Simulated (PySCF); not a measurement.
**CH5B2FO: NMR shifts at several levels of theory**

Aim: compute the NMR shifts of CH5B2FO (`CBOBF`) at several levels, and see how far they spread and what each costs.

The runs use PySCF 2.14.0, with density-fitted response routines of our own; the level of theory stands in each step. All values are computed, except where a source is named. Atoms count from 0, in the outputs and in this text.

### Step 1. Starting geometry

10 atoms, charge 0, multiplicity 1; geometry from: PBE0-D3(BJ)/def2-SVP.

Bonds of the start (Å): C0–B1 1.56, B1–O2 1.35, O2–B3 1.33, B3–F4 1.33, C0–H5 1.10, C0–H6 1.10, C0–H7 1.10, B1–H8 1.21, B3–H9 1.20.

### Step 2. Nuclear shieldings: PBE0/pcSseg-2

What the job is given:

```
{"job": {"kind": "nmr", "xc": "PBE0", "basis": "pcSseg-2", "pop": false}, "charge": 0, "multiplicity": 1}
C     -1.586990     0.037528    -0.289185
B     -0.335574    -0.695124     0.294586
O      0.892172    -0.144748     0.233614
B      2.061917     0.480358     0.133340
F      2.797160     0.291301    -0.952714
H     -1.364962     1.013971    -0.743001
H     -2.070361    -0.606687    -1.043742
H     -2.341170     0.172529     0.505025
H     -0.416003    -1.784019     0.823929
H      2.469738     1.207414     1.003294
```

With the program's defaults for keys left out, this is: GIAO PBE0/pcSseg-2 NMR shielding, non-relativistic, gas phase.

The run is started by

```console
$ OMP_NUM_THREADS=1 python probes_run.py task.json out
```

One launch serves the whole session: the jobs run in the order shown.

The program printed:

```text
coarse grid: 8536 points
cycle   1  E = -265.7328583252  dE =  4.318e-01  |g| = 7.727e-01  |ddm| = 2.035e+00
cycle   2  E = -265.6077451964  dE =  1.251e-01  |g| = 1.154e+00  |ddm| = 8.706e-01
cycle   3  E = -265.8354677925  dE = -2.277e-01  |g| = 1.083e-01  |ddm| = 5.400e-01
cycle   4  E = -265.8374555184  dE = -1.988e-03  |g| = 4.579e-02  |ddm| = 6.292e-02
cycle   5  E = -265.8377897498  dE = -3.342e-04  |g| = 1.152e-02  |ddm| = 2.080e-02
cycle   6  E = -265.8378117399  dE = -2.199e-05  |g| = 2.693e-03  |ddm| = 6.726e-03
cycle   7  E = -265.8378131795  dE = -1.440e-06  |g| = 3.322e-04  |ddm| = 1.740e-03
final grid: 83296 points
cycle   8  E = -265.8380691915  dE = -1.168e-04  |g| = 7.387e-03  |ddm| = 5.241e-02
cycle   9  E = -265.8380593548  dE =  9.837e-06  |g| = 1.052e-02  |ddm| = 8.047e-03
cycle  10  E = -265.8380794834  dE = -2.013e-05  |g| = 1.221e-03  |ddm| = 4.410e-03
cycle  11  E = -265.8380797676  dE = -2.842e-07  |g| = 3.040e-04  |ddm| = 8.681e-04
cycle  12  E = -265.8380797870  dE = -1.943e-08  |g| = 6.114e-05  |ddm| = 2.193e-04
cycle  13  E = -265.8380797880  dE = -9.480e-10  |g| = 7.357e-06  |ddm| = 7.381e-05
converged SCF energy = -265.8380797880

GIAO shielding tensors (ppm)
atom      isotropic    diamagn.    paramagn.     s11        s22        s33       span
  0 C      173.671     245.365     -71.694    153.749    174.380    192.884     39.136
  1 B       50.611     194.770    -144.158    -11.915     64.927     98.821    110.736
  2 O       59.622     406.823    -347.201     -2.842     49.683    132.025    134.867
  3 B       79.280     193.867    -114.588     68.172     77.188     92.479     24.307
  4 F      251.198     469.041    -217.843     94.979    282.221    376.395    281.416
  5 H       30.905      31.053      -0.149     27.538     29.528     35.648      8.110
  6 H       30.498      28.769       1.729     27.447     28.271     35.776      8.330
  7 H       30.502      28.757       1.745     27.439     28.261     35.806      8.367
  8 H       25.777      28.757      -2.980     24.345     24.853     28.134      3.789
  9 H       26.619      28.151      -1.533     24.052     26.200     29.604      5.552
```

It took 18 s on 1 thread of Arm Neoverse V1, shared host; peak memory 0.87 GiB.

The references, computed at this level on geometries of the same kind, shield at (ppm): 1H TMS 31.25, 13C TMS 184.1, 19F CFCl3 175.8, 17O H2O 328.2, 11B BF3·OEt2 99.1. Their shielding less the atom's gives the shift. The references are single molecules in the gas phase, so shifts against H2O, NH3, PH3, H3PO4 or CFCl3 are not on the usual liquid scales and can be off by tens of ppm. Atoms listed in one row are averaged.

| atoms | environment | σ (ppm) | δ (ppm) |
| --- | --- | --- | --- |
| C0 | methyl carbon bonded to B | 173.7 | 10.5 |
| H8 | hydrogen on a boron bonded to C, O | 25.78 | 5.47 |
| H9 | hydrogen on a boron bonded to F, O | 26.62 | 4.63 |
| H5, H6, H7 | hydrogen on a methyl carbon bonded to B | 30.63 | 0.61 |
| B1 | boron bonded to C, O, H | 50.6 | 48.5 |
| B3 | boron bonded to F, O, H | 79.3 | 19.8 |
| O2 | oxygen bonded to 2 B | 59.6 | 268.5 |
| F4 | fluorine bonded to B | 251.2 | -75.4 |

### Step 3. NMR shieldings: mPW1PW91/pcSseg-2

The job, as its differences from that of step 2:

```diff
@@ -1,2 +1,2 @@
-{"job": {"kind": "nmr", "xc": "PBE0", "basis": "pcSseg-2", "pop": false}, "charge": 0, "multiplicity": 1}
+{"job": {"kind": "nmr", "xc": "mPW1PW91", "basis": "pcSseg-2", "pop": false}, "charge": 0, "multiplicity": 1}
 C     -1.586990     0.037528    -0.289185
```

With the program's defaults for keys left out, this is: GIAO mPW1PW91/pcSseg-2 NMR shielding, non-relativistic, gas phase.

The program printed:

```text
coarse grid: 8536 points
cycle   1  E = -265.9613469633  dE =  4.337e-01  |g| = 7.967e-01  |ddm| = 2.012e+00
cycle   2  E = -265.8290640773  dE =  1.323e-01  |g| = 1.188e+00  |ddm| = 8.838e-01
cycle   3  E = -266.0690813764  dE = -2.400e-01  |g| = 1.110e-01  |ddm| = 5.528e-01
cycle   4  E = -266.0711655438  dE = -2.084e-03  |g| = 4.726e-02  |ddm| = 6.448e-02
cycle   5  E = -266.0715195887  dE = -3.540e-04  |g| = 1.182e-02  |ddm| = 2.143e-02
cycle   6  E = -266.0715427024  dE = -2.311e-05  |g| = 2.760e-03  |ddm| = 6.834e-03
cycle   7  E = -266.0715442216  dE = -1.519e-06  |g| = 3.447e-04  |ddm| = 1.796e-03
final grid: 83296 points
cycle   8  E = -266.0712796598  dE = -1.146e-04  |g| = 5.616e-03  |ddm| = 5.088e-02
cycle   9  E = -266.0712753804  dE =  4.279e-06  |g| = 7.464e-03  |ddm| = 6.317e-03
cycle  10  E = -266.0712855958  dE = -1.022e-05  |g| = 1.014e-03  |ddm| = 3.301e-03
cycle  11  E = -266.0712857686  dE = -1.728e-07  |g| = 3.420e-04  |ddm| = 7.299e-04
cycle  12  E = -266.0712857924  dE = -2.383e-08  |g| = 5.610e-05  |ddm| = 2.037e-04
cycle  13  E = -266.0712857931  dE = -7.260e-10  |g| = 1.118e-05  |ddm| = 6.618e-05
converged SCF energy = -266.0712857931

GIAO shielding tensors (ppm)
atom      isotropic    diamagn.    paramagn.     s11        s22        s33       span
  0 C      173.132     245.529     -72.397    153.485    173.886    192.025     38.540
  1 B       50.835     194.901    -144.066    -11.176     65.107     98.575    109.750
  2 O       61.484     407.133    -345.650     -0.444     51.570    133.325    133.769
  3 B       79.325     193.901    -114.575     68.256     77.426     92.295     24.039
  4 F      252.519     468.946    -216.427     96.445    283.590    377.523    281.078
  5 H       30.952      31.068      -0.116     27.589     29.599     35.668      8.080
  6 H       30.551      28.760       1.792     27.515     28.339     35.801      8.286
  7 H       30.556      28.749       1.807     27.507     28.329     35.832      8.325
  8 H       25.863      28.764      -2.901     24.433     24.965     28.192      3.759
  9 H       26.696      28.199      -1.503     24.133     26.271     29.684      5.551
```

Wall time 19 s (1 thread of Arm Neoverse V1, shared host); peak memory 0.88 GiB.

Key values: δ C0 10.4, B1 48.3, B3 19.8, O2 265.6, H8 5.43, H9 4.60 ppm.

### Step 4. Shielding tensors: WP04/pcSseg-2

The job, as its differences from that of step 3:

```diff
@@ -1,2 +1,2 @@
-{"job": {"kind": "nmr", "xc": "mPW1PW91", "basis": "pcSseg-2", "pop": false}, "charge": 0, "multiplicity": 1}
+{"job": {"kind": "nmr", "xc": "WP04", "basis": "pcSseg-2", "pop": false}, "charge": 0, "multiplicity": 1}
 C     -1.586990     0.037528    -0.289185
```

Level: GIAO WP04/pcSseg-2 NMR shielding, non-relativistic, gas phase.

The program printed:

```text
coarse grid: 8536 points
cycle   1  E = -271.6003933144  dE =  4.387e-01  |g| = 1.259e+00  |ddm| = 2.002e+00
cycle   2  E = -271.0615028912  dE =  5.389e-01  |g| = 2.102e+00  |ddm| = 1.472e+00
cycle   3  E = -271.8423211379  dE = -7.808e-01  |g| = 2.648e-01  |ddm| = 1.091e+00
cycle   4  E = -271.8537836827  dE = -1.146e-02  |g| = 1.190e-01  |ddm| = 1.592e-01
cycle   5  E = -271.8560439137  dE = -2.260e-03  |g| = 2.873e-02  |ddm| = 6.534e-02
cycle   6  E = -271.8561789374  dE = -1.350e-04  |g| = 7.427e-03  |ddm| = 1.857e-02
cycle   7  E = -271.8561906526  dE = -1.172e-05  |g| = 1.117e-03  |ddm| = 5.362e-03
cycle   8  E = -271.8561909130  dE = -2.604e-07  |g| = 2.583e-04  |ddm| = 1.232e-03
final grid: 83296 points
cycle   9  E = -271.8585429224  dE = -2.163e-04  |g| = 6.975e-03  |ddm| = 7.115e-02
cycle  10  E = -271.8585369628  dE =  5.960e-06  |g| = 8.672e-03  |ddm| = 8.261e-03
cycle  11  E = -271.8585526758  dE = -1.571e-05  |g| = 1.161e-03  |ddm| = 4.564e-03
cycle  12  E = -271.8585527979  dE = -1.220e-07  |g| = 7.765e-04  |ddm| = 1.011e-03
cycle  13  E = -271.8585529023  dE = -1.044e-07  |g| = 1.187e-04  |ddm| = 3.385e-04
cycle  14  E = -271.8585529048  dE = -2.550e-09  |g| = 3.755e-05  |ddm| = 1.398e-04
cycle  15  E = -271.8585529051  dE = -2.290e-10  |g| = 8.805e-06  |ddm| = 1.933e-05
converged SCF energy = -271.8585529051

GIAO shielding tensors (ppm)
atom      isotropic    diamagn.    paramagn.     s11        s22        s33       span
  0 C      163.226     244.466     -81.240    146.595    163.611    179.473     32.878
  1 B       46.859     192.730    -145.871    -12.384     61.842     91.118    103.503
  2 O       81.271     396.856    -315.586     27.401     72.166    144.246    116.845
  3 B       74.846     192.798    -117.952     63.443     74.895     86.199     22.756
  4 F      267.552     471.950    -204.398    117.815    301.347    383.495    265.680
  5 H       31.280      31.265       0.014     28.061     30.142     35.636      7.576
  6 H       30.902      29.168       1.734     28.077     28.844     35.784      7.707
  7 H       30.913      29.179       1.734     28.077     28.836     35.826      7.749
  8 H       26.818      29.646      -2.828     25.416     26.186     28.852      3.436
  9 H       27.499      28.858      -1.359     24.990     27.071     30.437      5.447
```

Wall time 19 s (1 thread of Arm Neoverse V1, shared host); peak memory 1.1 GiB.

Key values: δ C0 8.9, B1 47.3, B3 19.3, O2 232.8, H8 4.79, H9 4.11 ppm.

### Step 5. NMR shieldings: B97-2/pcSseg-2

The job, as its differences from that of step 4:

```diff
@@ -1,2 +1,2 @@
-{"job": {"kind": "nmr", "xc": "WP04", "basis": "pcSseg-2", "pop": false}, "charge": 0, "multiplicity": 1}
+{"job": {"kind": "nmr", "xc": "B97-2", "basis": "pcSseg-2", "pop": false}, "charge": 0, "multiplicity": 1}
 C     -1.586990     0.037528    -0.289185
```

Method: GIAO B97-2/pcSseg-2 NMR shielding, non-relativistic, gas phase.

The program printed:

```text
coarse grid: 8536 points
cycle   1  E = -265.9338491426  dE =  4.216e-01  |g| = 8.245e-01  |ddm| = 2.010e+00
cycle   2  E = -265.7742050626  dE =  1.596e-01  |g| = 1.261e+00  |ddm| = 9.386e-01
cycle   3  E = -266.0487514402  dE = -2.745e-01  |g| = 1.196e-01  |ddm| = 6.015e-01
cycle   4  E = -266.0512177118  dE = -2.466e-03  |g| = 5.135e-02  |ddm| = 7.103e-02
cycle   5  E = -266.0516381195  dE = -4.204e-04  |g| = 1.299e-02  |ddm| = 2.400e-02
cycle   6  E = -266.0516661524  dE = -2.803e-05  |g| = 3.099e-03  |ddm| = 7.583e-03
cycle   7  E = -266.0516681290  dE = -1.977e-06  |g| = 4.278e-04  |ddm| = 2.104e-03
final grid: 83296 points
cycle   8  E = -266.0507216754  dE = -1.420e-04  |g| = 9.860e-03  |ddm| = 5.187e-02
cycle   9  E = -266.0507042555  dE =  1.742e-05  |g| = 1.461e-02  |ddm| = 9.530e-03
cycle  10  E = -266.0507351476  dE = -3.089e-05  |g| = 1.104e-03  |ddm| = 5.537e-03
cycle  11  E = -266.0507353561  dE = -2.085e-07  |g| = 5.058e-04  |ddm| = 9.931e-04
cycle  12  E = -266.0507353980  dE = -4.196e-08  |g| = 1.121e-04  |ddm| = 2.520e-04
cycle  13  E = -266.0507354005  dE = -2.448e-09  |g| = 2.299e-05  |ddm| = 1.066e-04
cycle  14  E = -266.0507354006  dE = -1.173e-10  |g| = 4.848e-06  |ddm| = 1.563e-05
converged SCF energy = -266.0507354006

GIAO shielding tensors (ppm)
atom      isotropic    diamagn.    paramagn.     s11        s22        s33       span
  0 C      173.584     245.631     -72.047    155.151    173.788    191.811     36.660
  1 B       53.815     195.230    -141.415     -5.304     67.938     98.812    104.117
  2 O       70.611     407.527    -336.916     11.649     59.933    140.252    128.604
  3 B       81.248     194.167    -112.918     71.291     79.665     92.790     21.500
  4 F      257.465     469.285    -211.820    105.493    288.908    377.996    272.503
  5 H       31.037      31.245      -0.208     27.700     29.686     35.724      8.024
  6 H       30.626      28.784       1.842     27.630     28.415     35.832      8.202
  7 H       30.630      28.770       1.860     27.622     28.405     35.864      8.241
  8 H       26.006      28.864      -2.857     24.547     25.156     28.316      3.769
  9 H       26.821      28.254      -1.433     24.243     26.381     29.840      5.598
```

Run time: 19 s. Hardware: 1 thread of Arm Neoverse V1, shared host; peak memory 1.1 GiB.

In short: δ C0 9.9, B1 46.3, B3 18.9, O2 255.6, H8 5.35, H9 4.54 ppm.

### Step 6. Shielding tensors: BHandHLYP/pcSseg-2

The job, as its differences from that of step 5:

```diff
@@ -1,2 +1,2 @@
-{"job": {"kind": "nmr", "xc": "B97-2", "basis": "pcSseg-2", "pop": false}, "charge": 0, "multiplicity": 1}
+{"job": {"kind": "nmr", "xc": "BHandHLYP", "basis": "pcSseg-2", "pop": false}, "charge": 0, "multiplicity": 1}
 C     -1.586990     0.037528    -0.289185
```

Level: GIAO BHandHLYP/pcSseg-2 NMR shielding, non-relativistic, gas phase.

The program printed:

```text
coarse grid: 8536 points
cycle   1  E = -265.9245755092  dE =  4.976e-01  |g| = 7.373e-01  |ddm| = 1.978e+00
cycle   2  E = -265.9126439276  dE =  1.193e-02  |g| = 8.272e-01  |ddm| = 6.898e-01
cycle   3  E = -266.0208950452  dE = -1.083e-01  |g| = 5.550e-02  |ddm| = 3.586e-01
cycle   4  E = -266.0213212373  dE = -4.262e-04  |g| = 3.783e-02  |ddm| = 5.343e-02
cycle   5  E = -266.0215814214  dE = -2.602e-04  |g| = 6.107e-03  |ddm| = 1.866e-02
cycle   6  E = -266.0215869505  dE = -5.529e-06  |g| = 1.838e-03  |ddm| = 3.946e-03
final grid: 83296 points
cycle   7  E = -266.0227072641  dE = -4.989e-05  |g| = 3.035e-03  |ddm| = 3.014e-02
cycle   8  E = -266.0227073161  dE = -5.199e-08  |g| = 2.963e-03  |ddm| = 3.029e-03
cycle   9  E = -266.0227085392  dE = -1.223e-06  |g| = 3.118e-04  |ddm| = 1.143e-03
cycle  10  E = -266.0227085502  dE = -1.105e-08  |g| = 1.627e-04  |ddm| = 2.069e-04
cycle  11  E = -266.0227085550  dE = -4.777e-09  |g| = 1.953e-05  |ddm| = 7.691e-05
cycle  12  E = -266.0227085551  dE = -7.719e-11  |g| = 1.148e-05  |ddm| = 1.825e-05
converged SCF energy = -266.0227085551

GIAO shielding tensors (ppm)
atom      isotropic    diamagn.    paramagn.     s11        s22        s33       span
  0 C      174.090     242.577     -68.487    155.789    173.692    192.789     37.000
  1 B       54.551     192.365    -137.814     -6.170     69.402    100.421    106.591
  2 O       79.601     409.747    -330.146     19.392     68.784    150.627    131.234
  3 B       82.896     191.557    -108.660     70.393     83.556     94.740     24.347
  4 F      268.935     469.502    -200.567    118.011    305.684    383.112    265.101
  5 H       31.118      31.023       0.096     27.660     29.782     35.913      8.254
  6 H       30.720      28.898       1.821     27.613     28.505     36.041      8.429
  7 H       30.729      28.896       1.832     27.611     28.497     36.077      8.466
  8 H       26.244      28.781      -2.536     24.618     25.589     28.527      3.910
  9 H       27.021      28.120      -1.099     24.287     26.530     30.246      5.959
```

It took 18 s on 1 thread of Arm Neoverse V1, shared host; peak memory 0.88 GiB.

This run: δ C0 10.2, B1 49.0, B3 20.7, O2 247.0, H8 5.20, H9 4.43 ppm.

### Step 7. NMR shieldings: CAM-B3LYP/pcSseg-2

The job, as its differences from that of step 6:

```diff
@@ -1,2 +1,2 @@
-{"job": {"kind": "nmr", "xc": "BHandHLYP", "basis": "pcSseg-2", "pop": false}, "charge": 0, "multiplicity": 1}
+{"job": {"kind": "nmr", "xc": "CAM-B3LYP", "basis": "pcSseg-2", "pop": false}, "charge": 0, "multiplicity": 1}
 C     -1.586990     0.037528    -0.289185
```

Method: GIAO CAM-B3LYP/pcSseg-2 NMR shielding, non-relativistic, gas phase.

The program printed:

```text
coarse grid: 8536 points
cycle   1  E = -265.9287284022  dE =  5.103e-01  |g| = 8.107e-01  |ddm| = 1.987e+00
cycle   2  E = -265.8744247992  dE =  5.430e-02  |g| = 1.040e+00  |ddm| = 8.020e-01
cycle   3  E = -266.0427174029  dE = -1.683e-01  |g| = 6.500e-02  |ddm| = 4.358e-01
cycle   4  E = -266.0433264536  dE = -6.091e-04  |g| = 4.419e-02  |ddm| = 5.442e-02
cycle   5  E = -266.0436698529  dE = -3.434e-04  |g| = 9.434e-03  |ddm| = 2.151e-02
cycle   6  E = -266.0436827337  dE = -1.288e-05  |g| = 2.933e-03  |ddm| = 5.799e-03
cycle   7  E = -266.0436843769  dE = -1.643e-06  |g| = 3.719e-04  |ddm| = 1.888e-03
final grid: 83296 points
cycle   8  E = -266.0444489323  dE = -9.193e-05  |g| = 3.910e-03  |ddm| = 3.918e-02
cycle   9  E = -266.0444493578  dE = -4.255e-07  |g| = 3.513e-03  |ddm| = 4.150e-03
cycle  10  E = -266.0444515806  dE = -2.223e-06  |g| = 4.801e-04  |ddm| = 1.710e-03
cycle  11  E = -266.0444516001  dE = -1.957e-08  |g| = 2.650e-04  |ddm| = 2.981e-04
cycle  12  E = -266.0444516124  dE = -1.222e-08  |g| = 1.518e-05  |ddm| = 1.202e-04
cycle  13  E = -266.0444516124  dE = -6.594e-11  |g| = 9.611e-06  |ddm| = 1.910e-05
converged SCF energy = -266.0444516124

GIAO shielding tensors (ppm)
atom      isotropic    diamagn.    paramagn.     s11        s22        s33       span
  0 C      172.183     242.127     -69.944    152.317    172.197    192.036     39.719
  1 B       47.804     191.886    -144.082    -17.134     62.407     98.138    115.272
  2 O       61.456     404.321    -342.866     -1.157     50.620    134.904    136.061
  3 B       77.513     191.763    -114.250     65.169     75.774     91.596     26.426
  4 F      253.396     469.379    -215.984     96.978    285.356    377.852    280.874
  5 H       30.987      30.750       0.237     27.637     29.662     35.662      8.025
  6 H       30.576      29.003       1.572     27.540     28.411     35.775      8.235
  7 H       30.583      29.008       1.575     27.537     28.407     35.806      8.269
  8 H       25.946      28.902      -2.956     24.474     25.123     28.239      3.765
  9 H       26.724      28.251      -1.527     24.121     26.339     29.712      5.591
```

Wall time 25 s (1 thread of Arm Neoverse V1, shared host); peak memory 1.1 GiB.

This run: δ C0 10.4, B1 50.1, B3 20.4, O2 268.3, H8 5.39, H9 4.61 ppm.

### Step 8. Nuclear shieldings: wB97X-D/pcSseg-2

The job, as its differences from that of step 7:

```diff
@@ -1,2 +1,2 @@
-{"job": {"kind": "nmr", "xc": "CAM-B3LYP", "basis": "pcSseg-2", "pop": false}, "charge": 0, "multiplicity": 1}
+{"job": {"kind": "nmr", "xc": "wB97X-D", "basis": "pcSseg-2", "pop": false}, "charge": 0, "multiplicity": 1}
 C     -1.586990     0.037528    -0.289185
```

Method: GIAO wB97X-D/pcSseg-2 NMR shielding, non-relativistic, gas phase.

The program printed:

```text
coarse grid: 8536 points
cycle   1  E = -265.9492533096  dE =  5.342e-01  |g| = 8.013e-01  |ddm| = 1.979e+00
cycle   2  E = -265.9342659341  dE =  1.499e-02  |g| = 9.216e-01  |ddm| = 7.338e-01
cycle   3  E = -266.0626307933  dE = -1.284e-01  |g| = 5.425e-02  |ddm| = 3.704e-01
cycle   4  E = -266.0631415454  dE = -5.108e-04  |g| = 4.000e-02  |ddm| = 5.382e-02
cycle   5  E = -266.0634267945  dE = -2.852e-04  |g| = 8.246e-03  |ddm| = 2.087e-02
cycle   6  E = -266.0634379064  dE = -1.111e-05  |g| = 2.719e-03  |ddm| = 5.959e-03
cycle   7  E = -266.0634394467  dE = -1.540e-06  |g| = 4.227e-04  |ddm| = 2.246e-03
final grid: 83296 points
cycle   8  E = -266.0609833201  dE = -1.922e-04  |g| = 6.684e-03  |ddm| = 6.889e-02
cycle   9  E = -266.0609842600  dE = -9.398e-07  |g| = 6.839e-03  |ddm| = 7.959e-03
cycle  10  E = -266.0609909176  dE = -6.658e-06  |g| = 7.756e-04  |ddm| = 2.511e-03
cycle  11  E = -266.0609910160  dE = -9.840e-08  |g| = 3.984e-04  |ddm| = 7.424e-04
cycle  12  E = -266.0609910542  dE = -3.816e-08  |g| = 7.763e-05  |ddm| = 2.724e-04
cycle  13  E = -266.0609910566  dE = -2.469e-09  |g| = 4.276e-05  |ddm| = 9.284e-05
cycle  14  E = -266.0609910575  dE = -8.205e-10  |g| = 8.934e-06  |ddm| = 5.363e-05
converged SCF energy = -266.0609910575

GIAO shielding tensors (ppm)
atom      isotropic    diamagn.    paramagn.     s11        s22        s33       span
  0 C      174.552     244.921     -70.369    155.614    175.134    192.907     37.293
  1 B       52.824     195.028    -142.204     -8.114     66.950     99.636    107.749
  2 O       73.210     405.710    -332.500     11.327     63.544    144.761    133.434
  3 B       80.534     194.203    -113.669     69.740     79.027     92.834     23.094
  4 F      258.033     467.662    -209.629    103.373    289.765    380.961    277.587
  5 H       31.029      31.092      -0.063     27.598     29.672     35.817      8.219
  6 H       30.631      28.843       1.788     27.554     28.380     35.959      8.404
  7 H       30.635      28.843       1.793     27.543     28.371     35.992      8.448
  8 H       26.018      28.788      -2.770     24.521     25.207     28.326      3.805
  9 H       26.808      28.212      -1.403     24.204     26.357     29.865      5.661
```

Run time: 25 s. Hardware: 1 thread of Arm Neoverse V1, shared host; peak memory 0.97 GiB.

Key values: δ C0 9.9, B1 47.1, B3 19.4, O2 253.6, H8 5.34, H9 4.55 ppm.

(Continued in part 2 of 2.)
